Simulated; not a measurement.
# MoW5: further runs on a relaxed guess, part 3 of 4

The task, for MoW5: compute bands, density of states and charges, tighten the relaxation, compute its phonons and see how the gap depends on the functional.

DFT PBE, scalar-relativistic, plane waves, PAW. Earlier steps stand in the parts before.

### 4 Phonon dispersion

Contents of input.yaml:

```yaml
crystal:
  lattice:
    - [3.1797976592, 0.0, 0.0]
    - [0.0, 3.1797976592, 0.0]
    - [0.0, 0.0, 9.5415295913]
  atoms:
    - { symbol: Mo, position: [0.5, 0.5, 0.5] }
    - { symbol: W, position: [0.0, 0.0, 0.6660558117] }
    - { symbol: W, position: [0.5, 0.5, 0.8328219848] }
    - { symbol: W, position: [0.0, 0.0, 0.0] }
    - { symbol: W, position: [0.5, 0.5, 0.1671780152] }
    - { symbol: W, position: [0.0, 0.0, 0.3339441883] }
basis:
  ecutwfc: 420
kpoints:
  mp_grid: { grid: [12, 12, 4] }
hamiltonian:
  xc: pbe
scf:
  occupations: { method: fermi_dirac, width: 0.15 }
output:
  eigenvalues: true
phonons:
  method: dfpt
  eigenvectors: true
  qmesh: [2, 2, 1]
  temperatures: { t_max: 1000, t_step: 100 }
  qpath:
    path:
      - [[0.0, 0.0, 0.0], [0.0, 0.5, 0.0], [0.5, 0.5, 0.0], [0.0, 0.0, 0.0], [0.0, 0.0, 0.5], [0.0, 0.5, 0.5], [0.5, 0.5, 0.5], [0.0, 0.0, 0.5]]
      - [[0.0, 0.5, 0.0], [0.0, 0.5, 0.5]]
      - [[0.5, 0.5, 0.0], [0.5, 0.5, 0.5]]
    npoints: 8
```

Run with:

```console
dft run input.yaml --threads 1 --pin off --max-ram 2560MiB --backend cpu --events-out ev --progress --plain --runs-dir out
```

The program printed:

```text
Warning: RAYON_NUM_THREADS=1 ignored (pool sized by the plan → 1); use --threads N
band count auto-derived: 52 (N_el = 84.0; filled up to band 42; 51 by the electrons, moments and atoms)
Engine: dft, x86_64-unknown-linux-gnu
Pseudopotentials: kind: paw
Pseudopotential: Mo, paw, valence charge 14, recommended cutoff 420 eV (normal), Mo.paw
Pseudopotential: W, paw, valence charge 14, recommended cutoff 420 eV (normal), W.paw
Functional definition: PBE
  parameter kappa = 0.804
  parameter beta = 0.06672455060314922
  exchange = pbe_x(kappa = kappa, mu = beta*pi^2/3)
  correlation = pbe_c(beta = beta)
Crystal: 6 atoms, lattice volume = 96.475 Å³
Basis set: ecut = 420 eV, 1895 PW (Γ), exchange–correlation on 48×48×128 points (8 copies of the dense FFT grid, shifted against one another)
Bands: 52, of which v1, the nominal top of the filled ones, is band 42 counted from 1 (41 counted from 0)
Symmetry: 16 space group operations
k-points: 84 of 576
Non-local potential: Mo, projectors of the file, l = 0: 3, l = 1: 2, l = 2: 2, l = 3: 1
Non-local potential: W, projectors of the file, l = 0: 3, l = 1: 2, l = 2: 2, l = 3: 1
PAW form: soft (Blöchl's): semilocal exchange-correlation on the pseudo side does not see the compensation charge
PAW one-centre angular grid: Mo, 590 points (default); XC on 64 Gauss nodes
PAW one-centre angular grid: W, 590 points (default); XC on 64 Gauss nodes
Initial density: superposition of atomic densities (neutral atoms: chi_scale 0, normalization atom), corrected by the library's trained network
Initial wavefunctions: pseudopotential atomic-orbital guess
Functional: x = pbe(κ = 0.804, μ = 0.2195149727645171), c = pbe(β = 0.06672455060314922)
SCF iter   1: F=—  HF=-56880.262016 eV  |F-HF|=—  |Δ(HF+E_count)|=         —  Δρ=2.56e-3  dr2=1.94e-2  ethr=1.77e-3  ⟨swp⟩=4.4  Hψ=15598  notcnv=0
preconditioner: auto → Kerker (q_TF=auto, 2.666 Å⁻¹)  [metal: Δε(μ)=0.009 eV  Ē_g=5.115 eV  σ=0.150 eV  W_gap=0.01  n_scr=28 (ndim 8)  ℏωp=22.7 eV  f_vac=0.000  D(μ)=2.94/eV (n_scr^D=18)]
SCF iter   2: F=—  HF=-56880.260771 eV  |F-HF|=—  |Δ(HF+E_count)|=   1.25e-3  Δρ=1.45e-3  dr2=7.03e-3  ethr=2.31e-5  ⟨swp⟩=1.1  Hψ=5050  notcnv=0
SCF iter   3: F=—  HF=-56880.260462 eV  |F-HF|=—  |Δ(HF+E_count)|=   3.09e-4  Δρ=1.78e-4  dr2=7.58e-5  ethr=8.36e-6  ⟨swp⟩=1.7  Hψ=4611  notcnv=0
SCF iter   4: F=—  HF=-56880.260451 eV  |F-HF|=—  |Δ(HF+E_count)|=   1.08e-5  Δρ=4.18e-5  dr2=1.19e-5  ethr=9.02e-8  ⟨swp⟩=2.0  Hψ=5875  notcnv=0
SCF iter   5: F=—  HF=-56880.260449 eV  |F-HF|=—  |Δ(HF+E_count)|=   1.85e-6  Δρ=1.30e-5  dr2=3.12e-7  ethr=1.42e-8  ⟨swp⟩=1.6  Hψ=4464  notcnv=0
SCF iter   6: F=—  HF=-56880.260448 eV  |F-HF|=—  |Δ(HF+E_count)|=   1.26e-6  Δρ=3.00e-6  dr2=2.53e-8  ethr=3.71e-10  ⟨swp⟩=2.0  Hψ=6019  notcnv=0
SCF iter   7: F=—  HF=-56880.260448 eV  |F-HF|=—  |Δ(HF+E_count)|=   1.99e-9  Δρ=4.15e-7  dr2=1.45e-10  ethr=3.02e-11  ⟨swp⟩=2.4  Hψ=5896  notcnv=0
SCF iter   8: F=-56880.260448 eV  HF=-56880.260448 eV  |F-HF|=1.46e-11  |Δ(HF+E_count)|=  7.28e-12  Δρ=8.12e-8  dr2=9.51e-12  ethr=1.00e-12  ⟨swp⟩=6.9  Hψ=19682  notcnv=0
the search or the solves at the SCF's close seem to have found levels that the self-consistency loop had missed (the run counts 2). By its estimate they hold 1.56e-11 electrons. The energies and the density leave them out; if the run goes on with those levels, later outputs use occupations computed again with them
SCF 1 converged in 8 iterations: F = -56880.260448 eV  dr2 = 9.51e-12
phonons: the bands overlap, so this run is a metal and interpolates without the dipole-dipole term. If the crystal is really an insulator or semiconductor, its LO-TO splitting is missing
NSCF: frozen V_eff on 84 k-points
NSCF: frozen V_eff on 147 k-points
DFPT response loops at q = (0, 0, 0) (fractional): preconditioner auto → Kerker (q_TF=auto, 2.666 Å⁻¹) (partly filled bands, converged f_vac=0.000); β = 1.00, the filter's whole step (`scf.mixing.beta` (0.50) is not read by the response loops under this deck's `scf.mixing.preconditioner`; to damp them name `kerker` or `kerker_dos`, under which they read `scf.mixing.beta`, and type it under 1.00, their step now; both keys bind the ground state too); Broyden in place of MSR1
NSCF: frozen V_eff on 294 k-points
DFPT response loops at q = (0, -0.5, 0) (fractional): mixed as the last ones told, above
phonons.qmesh, q = [0.0000, -0.5000, 0.0000]: its response loops start from zero, take more passes and end by a threshold: the memory limit or budget leaves too little room for the subspace of the ground state's own states beside the solves, or none could be made (phonons.method)
NSCF: frozen V_eff on 294 k-points
DFPT response loops at q = (-0.5, -0.5, 0) (fractional): mixed as the last ones told, above
phonons.qmesh, q = [-0.5000, -0.5000, 0.0000]: its response loops start from zero, take more passes and end by a threshold: the memory limit or budget leaves too little room for the subspace of the ground state's own states beside the solves, or none could be made (phonons.method)
```

Wall time 63 min (1 thread of AMD EPYC (Zen 3), shared host).

Time ran out before the run ended; nothing from it is used below.

### 5 Linear response at Γ

input.yaml, as its differences from that of step 4:

```diff
@@ -25,9 +25 @@
   eigenvectors: true
-  qmesh: [2, 2, 1]
-  temperatures: { t_max: 1000, t_step: 100 }
-  qpath:
-    path:
-      - [[0.0, 0.0, 0.0], [0.0, 0.5, 0.0], [0.5, 0.5, 0.0], [0.0, 0.0, 0.0], [0.0, 0.0, 0.5], [0.0, 0.5, 0.5], [0.5, 0.5, 0.5], [0.0, 0.0, 0.5]]
-      - [[0.0, 0.5, 0.0], [0.0, 0.5, 0.5]]
-      - [[0.5, 0.5, 0.0], [0.5, 0.5, 0.5]]
-    npoints: 8
```

Run with:

```console
dft run input.yaml --threads 1 --pin off --max-ram 2560MiB --backend cpu --events-out ev --progress --plain --runs-dir out
```

The program printed:

```text
Warning: RAYON_NUM_THREADS=1 ignored (pool sized by the plan → 1); use --threads N
band count auto-derived: 52 (N_el = 84.0; filled up to band 42; 51 by the electrons, moments and atoms)
zone centre: on kpoints.mp_grid the ground state, and the responses unless they are solved on pairs of k-points, stand on 147 of the mesh's 576 k-points, reduced under 4 symmetry operations, with k and −k counted as one. Each operation leaves every solved displacement unchanged or reverses it
[... 9 set-up lines as earlier in the session ...]
Crystal: 6 atoms, lattice volume = 96.475 Å³
Basis set: ecut = 420 eV, 1895 PW (Γ), exchange–correlation on 48×48×128 points (8 copies of the dense FFT grid, shifted against one another)
Bands: 52, of which v1, the nominal top of the filled ones, is band 42 counted from 1 (41 counted from 0)
[... 1 set-up line as earlier in the session ...]
k-points: 147 of 576 (irreducible under 4 space group operations, time reversal used)
[... 8 set-up lines as earlier in the session ...]
SCF iter   1: F=—  HF=-56880.262012 eV  |F-HF|=—  |Δ(HF+E_count)|=         —  Δρ=2.56e-3  dr2=1.94e-2  ethr=1.77e-3  ⟨swp⟩=4.4  Hψ=27323  notcnv=0
preconditioner: auto → Kerker (q_TF=auto, 2.666 Å⁻¹)  [metal: Δε(μ)=0.009 eV  Ē_g=5.115 eV  σ=0.150 eV  W_gap=0.01  n_scr=28 (ndim 8)  ℏωp=22.7 eV  f_vac=0.000  D(μ)=2.94/eV (n_scr^D=18)]
SCF iter   2: F=—  HF=-56880.260771 eV  |F-HF|=—  |Δ(HF+E_count)|=   1.24e-3  Δρ=1.45e-3  dr2=7.03e-3  ethr=2.31e-5  ⟨swp⟩=1.1  Hψ=8837  notcnv=0
SCF iter   3: F=—  HF=-56880.260461 eV  |F-HF|=—  |Δ(HF+E_count)|=   3.10e-4  Δρ=1.79e-4  dr2=7.44e-5  ethr=8.37e-6  ⟨swp⟩=1.7  Hψ=8047  notcnv=0
SCF iter   4: F=—  HF=-56880.260449 eV  |F-HF|=—  |Δ(HF+E_count)|=   1.18e-5  Δρ=4.22e-5  dr2=1.23e-5  ethr=8.86e-8  ⟨swp⟩=2.0  Hψ=10324  notcnv=0
SCF iter   5: F=—  HF=-56880.260447 eV  |F-HF|=—  |Δ(HF+E_count)|=   2.23e-6  Δρ=1.31e-5  dr2=3.16e-7  ethr=1.46e-8  ⟨swp⟩=1.6  Hψ=7804  notcnv=0
SCF iter   6: F=—  HF=-56880.260448 eV  |F-HF|=—  |Δ(HF+E_count)|=   1.49e-6  Δρ=3.02e-6  dr2=2.59e-8  ethr=3.76e-10  ⟨swp⟩=2.0  Hψ=10590  notcnv=0
SCF iter   7: F=—  HF=-56880.260448 eV  |F-HF|=—  |Δ(HF+E_count)|=   2.02e-9  Δρ=4.14e-7  dr2=1.44e-10  ethr=3.09e-11  ⟨swp⟩=2.4  Hψ=10245  notcnv=0
SCF iter   8: F=-56880.260448 eV  HF=-56880.260448 eV  |F-HF|=2.18e-11  |Δ(HF+E_count)|=  2.91e-11  Δρ=8.06e-8  dr2=9.41e-12  ethr=1.00e-12  ⟨swp⟩=6.9  Hψ=34520  notcnv=0
the search or the solves at the SCF's close seem to have found levels that the self-consistency loop had missed (the run counts 3). By its estimate they hold 1.56e-11 electrons. The energies and the density leave them out; if the run goes on with those levels, later outputs use occupations computed again with them
SCF 1 converged in 8 iterations: F = -56880.260448 eV  dr2 = 9.41e-12
DFPT response loops at Γ: preconditioner auto → Kerker (q_TF=auto, 2.666 Å⁻¹) (partly filled bands, converged f_vac=0.000); β = 1.00, the filter's whole step (`scf.mixing.beta` (0.50) is not read by the response loops under this deck's `scf.mixing.preconditioner`; to damp them name `kerker` or `kerker_dos`, under which they read `scf.mixing.beta`, and type it under 1.00, their step now; both keys bind the ground state too); Broyden in place of MSR1
the response loops of the zone centre start from zero, take more passes and end by a threshold: the memory limit or budget leaves too little room for the subspace of the ground state's own states beside the solves, or none could be made (phonons.method)
```

Run time: 21 min. Hardware: 1 thread of AMD EPYC (Zen 3), shared host.

It was stopped at the time limit.

[end of part 3 of 4]
